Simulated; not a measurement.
# SmBAs2: a trial structure relaxed, part 2 of 2

The task: take a trial cell of SmBAs2 to zero force and stress.

DFT PBE, scalar-relativistic, plane waves, PAW; 4f electrons in the core of a trivalent norm-conserving potential. The steps go on from the part before.

### 4 Full relaxation

The end of the coarse run is made exact in the group found at a tolerance of 0.06 Å and reduced to its primitive cell.

input.yaml

```yaml
crystal:
  lattice:
    - [5.5231146696, 0.0, 0.0]
    - [0.0, 5.5231146696, 0.0]
    - [0.0, 0.0, 5.0881914275]
  atoms:
    - { symbol: Sm, position: [0.0, 0.0, 0.5] }
    - { symbol: B, position: [0.0, 0.0, 0.0] }
    - { symbol: As, position: [0.0, 0.5, 0.5] }
    - { symbol: As, position: [0.5, 0.0, 0.5] }
basis:
  ecutwfc: 690
kpoints:
  mp_grid: { grid: [8, 8, 10] }
hamiltonian:
  xc: pbe
  pseudopotentials:
    kind: paw
    paw: { Sm: "pseudopotentials/pbe/nc/lanthanide_3plus/Sm.nc.paw" }
scf:
  occupations: { method: gaussian, width: 0.1 }
output:
  forces: true
  stress: true
  eigenvalues: true
relax:
  adjacent_minimum: "off"
  f_tol: 0.01
  max_steps: 80
  cell: { stress_tol: 0.05 }
```

Launch:

```sh
$ dft run input.yaml --threads 1 --pin off --max-ram 2560MiB --backend cpu --events-out ev --progress --plain --runs-dir out
```

Standard output (excerpt; [...] marks lines left out):

```text
Warning: RAYON_NUM_THREADS=1 ignored (pool sized by the plan → 1); use --threads N
Sm: read from a norm-conserving record beside PAW files; such a site has no one-centre terms, and under a hybrid no exact exchange with its core (scaled_semilocal), whatever hamiltonian.pseudopotentials.frozen_core_exchange says
[...]
Pseudopotentials: kind: paw
Pseudopotential: Sm, nc, valence charge 11, recommended cutoff 680.284656 eV (normal), <dir>
Pseudopotential: B, paw, valence charge 3, recommended cutoff 420 eV (normal), B.paw
Pseudopotential: As, paw, valence charge 15, recommended cutoff 420 eV (normal), As.paw
Functional definition: PBE
[...]
Crystal: 4 atoms, lattice volume = 155.214 Å³
Basis set: ecut = 690 eV, 6345 PW (Γ), exchange–correlation on 96×96×90 points (8 copies of the dense FFT grid, shifted against one another)
[...]
--- Stress (GPa, compression-positive) ---
        0.000192       0.000000       0.000000
        0.000000       0.000192       0.000000
        0.000000       0.000000       0.001561
  P = ⅓ Tr σ = 0.0006 GPa (0.006 kbar)
--- Band table (eV; the first three rows and the last of 90) ---
[... band rows left out ...]
[...]
--- Relaxed structure (3 steps of the walk, 3 accepted, 1 SCFs on fresh bases) ---
  F+E_penalty+E_count = -10952.99205457 eV   max|allowed force component| = 9.634e-29 eV/Å   (the final SCF, on the basis selected at the relaxed cell)
  cell:  # Å, volume = 159.2138 Å³
    - [5.557383027529343, -6.185346686225682e-36, 0.0]
    - [-6.185346686225682e-36, 5.557383027529343, 0.0]
    - [0.0, 0.0, 5.155135892564281]
  atoms:
    - { symbol: Sm, position: [4.35028167404456e-36, 1.9580524168889412e-37, 0.5] }
    - { symbol: B, position: [4.171502975111223e-37, 4.8525646853334635e-37, 0.0] }
    - { symbol: As, position: [-4.724865614666792e-36, 0.5000000000000001, 0.5] }
    - { symbol: As, position: [0.5000000000000001, 2.4688486995556215e-37, 0.5] }
```

Run time: 2.6 min. Hardware: 1 thread of Arm Neoverse V1, shared host; peak memory 0.85 GiB.

The steps of the relaxation:

```
step  energy from step 1 (eV/cell)  largest force component (eV/Å)  pressure (GPa)  volume (Å³)
   1                        0.0000                          0.0000            0.58       155.21
   2                       -0.0073                          0.0000            0.01       159.10
   3                       -0.0073                          0.0000            0.00       159.21
   4                       -0.0074                          0.0000            0.00       159.21
```

Step 1 is the start. Step 4 repeats the geometry before it on a plane-wave basis chosen anew for that cell, so its energy need not be comparable with the rows above.

|  | before | after | change |
| --- | --- | --- | --- |
| a (Å) | 5.523 | 5.557 | +0.6 % |
| b (Å) | 5.523 | 5.557 | +0.6 % |
| c (Å) | 5.088 | 5.155 | +1.3 % |
| volume (Å³/atom) | 38.80 | 39.80 | +2.6 % |
| shortest distance (Å) | 2.544 | 2.578 | +1.3 % |
| space group (0.01 Å) | P4/mmm | P4/mmm | same |

Forces and stress were held to the start's 16 operations: a distortion of lower symmetry was not tested.

### 5 Variant: occupations.method methfessel_paxton, occupations.width 0.01

input.yaml

```yaml
crystal:
  lattice:
    - [5.5573830275, 0.0, 0.0]
    - [0.0, 5.5573830275, 0.0]
    - [0.0, 0.0, 5.1551358926]
  atoms:
    - { symbol: Sm, position: [0.0, 0.0, 0.5] }
    - { symbol: B, position: [0.0, 0.0, 0.0] }
    - { symbol: As, position: [0.0, 0.5, 0.5] }
    - { symbol: As, position: [0.5, 0.0, 0.5] }
basis:
  ecutwfc: 690
kpoints:
  mp_grid: { grid: [8, 8, 10] }
hamiltonian:
  xc: pbe
  pseudopotentials:
    kind: paw
    paw: { Sm: "pseudopotentials/pbe/nc/lanthanide_3plus/Sm.nc.paw" }
scf:
  occupations: { method: methfessel_paxton, width: 0.01 }
output:
  forces: true
  eigenvalues: true
  stress: true
```

Launch:

```sh
$ dft run input.yaml --threads 1 --pin off --max-ram 2560MiB --backend cpu --events-out ev --progress --plain --runs-dir out
```

Standard output (excerpt; [...] marks lines left out):

```text
Warning: RAYON_NUM_THREADS=1 ignored (pool sized by the plan → 1); use --threads N
Sm: read from a norm-conserving record beside PAW files; such a site has no one-centre terms, and under a hybrid no exact exchange with its core (scaled_semilocal), whatever hamiltonian.pseudopotentials.frozen_core_exchange says
[...]
[... 5 set-up lines as earlier in the session ...]
[...]
Crystal: 4 atoms, lattice volume = 159.214 Å³
Basis set: ecut = 690 eV, 6515 PW (Γ), exchange–correlation on 96×96×90 points (8 copies of the dense FFT grid, shifted against one another)
[...]
SCF converged after 10 iterations
Stability not checked: this state was not tested for a lower state beside it, because cold or Methfessel-Paxton smearing, or corrected tetrahedra, fill the levels in a way that the test cannot read (fill_not_monotonic; see scf.lower_state_search)
Free energy (F): -10952.984305 eV
[...]
E sigma→0 (E₀):  -10952.984297 eV
Entropy (-TS):   -0.000033 eV (-0.008 meV/atom)
Fermi energy:    2.430289 eV
[...]
--- Forces (eV/Å), atoms counted from 1 ---
  atom   1  Sm    -0.00000000     0.00000000     0.00000000
  atom   2  B     -0.00000000     0.00000000     0.00000000
  atom   3  As     0.00000000     0.00000000     0.00000000
  atom   4  As     0.00000000     0.00000000     0.00000000
[...]
--- Stress (GPa, compression-positive) ---
        0.033825       0.000000       0.000000
        0.000000       0.033825       0.000000
        0.000000       0.000000      -0.016791
  P = ⅓ Tr σ = 0.0170 GPa (0.170 kbar)
--- Band table (eV; the first three rows and the last of 90) ---
[... band rows left out ...]
[...]
```

It took 44 s on 1 thread of Arm Neoverse V1, shared host; peak memory 0.81 GiB.

```
    run     ending        energy change  pressure (GPa)  gap (eV)  force (eV/Å)  cycles     time
 step 4  converged                    0             0.0      0.00          0.00       -  2.6 min
variant  converged  -0.3 meV/atom (σ→0)             0.0      0.00          0.00      10     44 s
```

Changing the smearing leaves the energy as it was (-0.3 meV/atom).

### 6 Outcome

This closing draws on all 2 parts. Changes of volume or cell count from the first structure of part 1.

| quantity | value |
| --- | --- |
| symmetry at the end (tolerance 0.05 Å) | space group P4/mmm (No. 123) |
| conventional cell | a = 5.557 Å, b = 5.557 Å, c = 5.155 Å, α = 90.00°, β = 90.00°, γ = 90.00° |
| volume | 39.80 Å³/atom |
| energy over the elements | +1.36 eV/atom |
| gap on the mesh | none (metal) |

What this shows: The space group P4/mmm (No. 123) is kept, and the volume per atom grows by 94.8 % from the first guess. With a positive formation energy it can't be a ground state. No finished test with a distortion of lower symmetry is shown, so the end may be a saddle point. Spin-orbit coupling is left out for Sm. The lanthanide's 4f electrons sit in the core of its potential, so it is trivalent by construction and shows no f bands or moments.

